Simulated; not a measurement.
**Na started in the widest void in zincblende ZnS, 65 atoms, charge +1**

Wanted: path and barrier of the jump (PBEsol and HSE06).

Program: an electronic-structure code, PAW, plane waves. These are calculated values, not measurements.

### 1 The starting cell

65 atoms (32 Zn, 32 S, 1 Na); a = 10.713 Å, b = 10.713 Å, c = 10.713 Å, α = 90.00°, β = 90.00°, γ = 90.00°. All atoms were shaken off their sites by about 0.02 Å along each axis. Defect site 1: (0.500, 0.500, 0.750).

Steps to follow: (2) PBEsol relaxation at the single k point (¼, ¼, ¼), on 1 × NVIDIA GB200 with 8 threads of Arm Neoverse-V2; (3) HSE06 single point at the single k point (¼, ¼, ¼), on 1 × NVIDIA GB200 with 8 threads of Arm Neoverse-V2; (4) PBEsol band at the single k point (¼, ¼, ¼), on 1 × NVIDIA GB200 with 8 threads of Arm Neoverse-V2; (5) HSE06 single point at the single k point (¼, ¼, ¼), on 1 × NVIDIA GB200 with 8 threads of Arm Neoverse-V2.

### 2 Relaxation of the positions (PBEsol)

in.yaml reads:

```yaml
crystal:
  lattice:
    - [10.712536, 0.000000, 0.000000]
    - [0.000000, 10.712536, 0.000000]
    - [0.000000, 0.000000, 10.712536]
  atoms:
    - { symbol: Zn, position: [0.998486, 0.998714, 0.001504] }
    - { symbol: Zn, position: [0.999302, 0.999738, 0.502765] }
    - { symbol: Zn, position: [0.001165, 0.503490, 0.995531] }
    - { symbol: Zn, position: [0.999296, 0.503101, 0.504681] }
    - { symbol: Zn, position: [0.501563, 0.000298, 0.999982] }
    - { symbol: Zn, position: [0.499715, 0.001100, 0.502761] }
    - { symbol: Zn, position: [0.500949, 0.500866, 0.000330] }
    - { symbol: Zn, position: [0.501247, 0.499678, 0.504033] }
    - { symbol: Zn, position: [0.247831, 0.246676, 0.999170] }
    - { symbol: Zn, position: [0.251792, 0.248082, 0.501481] }
    - { symbol: Zn, position: [0.250403, 0.747633, 0.000966] }
    - { symbol: Zn, position: [0.246937, 0.749290, 0.500809] }
    - { symbol: Zn, position: [0.748803, 0.249410, 0.000892] }
    - { symbol: Zn, position: [0.749150, 0.249714, 0.497647] }
    - { symbol: Zn, position: [0.752376, 0.751596, 0.003045] }
    - { symbol: Zn, position: [0.747855, 0.746063, 0.498538] }
    - { symbol: Zn, position: [0.248444, 0.003712, 0.252841] }
    - { symbol: Zn, position: [0.251943, 0.998481, 0.750926] }
    - { symbol: Zn, position: [0.248166, 0.499618, 0.248210] }
    - { symbol: Zn, position: [0.251010, 0.503366, 0.749259] }
    - { symbol: Zn, position: [0.747845, 0.001752, 0.249347] }
    - { symbol: Zn, position: [0.749963, 0.999070, 0.748992] }
    - { symbol: Zn, position: [0.749931, 0.499206, 0.250460] }
    - { symbol: Zn, position: [0.748414, 0.499234, 0.751878] }
    - { symbol: Zn, position: [0.999164, 0.249642, 0.246386] }
    - { symbol: Zn, position: [0.000159, 0.249824, 0.752093] }
    - { symbol: Zn, position: [0.998518, 0.748933, 0.251823] }
    - { symbol: Zn, position: [0.995924, 0.751667, 0.748112] }
    - { symbol: Zn, position: [0.499217, 0.250010, 0.250671] }
    - { symbol: Zn, position: [0.500103, 0.250416, 0.750569] }
    - { symbol: Zn, position: [0.502305, 0.749859, 0.249670] }
    - { symbol: Zn, position: [0.503727, 0.748957, 0.748400] }
    - { symbol: S, position: [0.127751, 0.124484, 0.126973] }
    - { symbol: S, position: [0.125025, 0.124259, 0.626216] }
    - { symbol: S, position: [0.129081, 0.625429, 0.125047] }
    - { symbol: S, position: [0.124403, 0.623694, 0.624179] }
    - { symbol: S, position: [0.623614, 0.121299, 0.126451] }
    - { symbol: S, position: [0.623601, 0.124622, 0.623981] }
    - { symbol: S, position: [0.624290, 0.627218, 0.127451] }
    - { symbol: S, position: [0.621540, 0.624648, 0.622313] }
    - { symbol: S, position: [0.376082, 0.373820, 0.126898] }
    - { symbol: S, position: [0.375523, 0.374861, 0.626233] }
    - { symbol: S, position: [0.375765, 0.875006, 0.125817] }
    - { symbol: S, position: [0.378253, 0.877012, 0.625300] }
    - { symbol: S, position: [0.874157, 0.373335, 0.128153] }
    - { symbol: S, position: [0.874127, 0.375900, 0.627554] }
    - { symbol: S, position: [0.875720, 0.879660, 0.126209] }
    - { symbol: S, position: [0.872565, 0.874088, 0.627862] }
    - { symbol: S, position: [0.369132, 0.125038, 0.377889] }
    - { symbol: S, position: [0.373690, 0.125551, 0.874928] }
    - { symbol: S, position: [0.376915, 0.623642, 0.373884] }
    - { symbol: S, position: [0.374053, 0.621858, 0.875913] }
    - { symbol: S, position: [0.873856, 0.119373, 0.375755] }
    - { symbol: S, position: [0.876186, 0.123397, 0.877910] }
    - { symbol: S, position: [0.875907, 0.621008, 0.373860] }
    - { symbol: S, position: [0.878238, 0.624172, 0.880461] }
    - { symbol: S, position: [0.126088, 0.377137, 0.375148] }
    - { symbol: S, position: [0.124875, 0.372717, 0.876151] }
    - { symbol: S, position: [0.127008, 0.878577, 0.374430] }
    - { symbol: S, position: [0.123143, 0.873192, 0.877156] }
    - { symbol: S, position: [0.625638, 0.374635, 0.375598] }
    - { symbol: S, position: [0.623961, 0.375311, 0.876390] }
    - { symbol: S, position: [0.623474, 0.874011, 0.374425] }
    - { symbol: S, position: [0.623498, 0.877389, 0.873345] }
    - { symbol: Na, position: [0.497703, 0.499773, 0.750934] }
  symmetry: { detect: false }
kpoints:
  mp_grid: { grid: [1, 1, 1], shift: [0.25, 0.25, 0.25] }
hamiltonian:
  xc: pbesol
total_charge: 1
scf:
  occupations: { method: fermi_dirac, width: 0.01 }
relax:
  f_tol: 0.03
  max_steps: 80
  escape_saddle: false
  adjacent_minimum: "off"
output:
  forces: true
  eigenvalues: true
  populations: true
  charged_corrections: { epsilon: 8.3 }
```

The run is started by

```sh
> dft run in.yaml --threads 8 --pin off --max-ram 118750MiB --runs-dir r --events-out ev --progress --plain --backend cuda --devices 0, --max-vram 170GiB
```

The runs that follow: HSE06 on the final geometry; Elastic band between the two sites; HSE06 on the same atoms.

Q: Predict the outcome of this session. Wanted: for each run, top filled to lowest empty.

The runs gave:

```
                   level         time  top filled to lowest empty (eV)
      PBEsol, relaxation  3.5 s (GPU)                             3.04
                   HSE06   21 s (GPU)                             4.40
HSE06, at the band's top   22 s (GPU)                             4.36
```

```
                   quantity                             value
                 relaxation  4 recorded steps, 1.31 eV gained
              largest shift                      0.16 Å (Zn8)
barrier forwards, backwards                     0.69, 0.95 eV
                       jump                      Na by 2.32 Å
            band iterations                                 5
    top less start by HSE06                           0.75 eV
```

Relaxation gains 1.31 eV, with shifts up to 0.16 Å (Zn8). The PBEsol barrier is 0.69 eV forwards and 0.95 eV back, about 27 times kT at 300 K, without charge corrections. The cell's size and k points aren't converged for it. The top is a first-order saddle. On the same two geometries HSE06 gives 0.75 eV. At the same k points, PBEsol gives a spacing 1.36 eV smaller than the 4.40 eV of HSE06. In a defect cell this spacing can involve defect levels, so it need not be the gap.
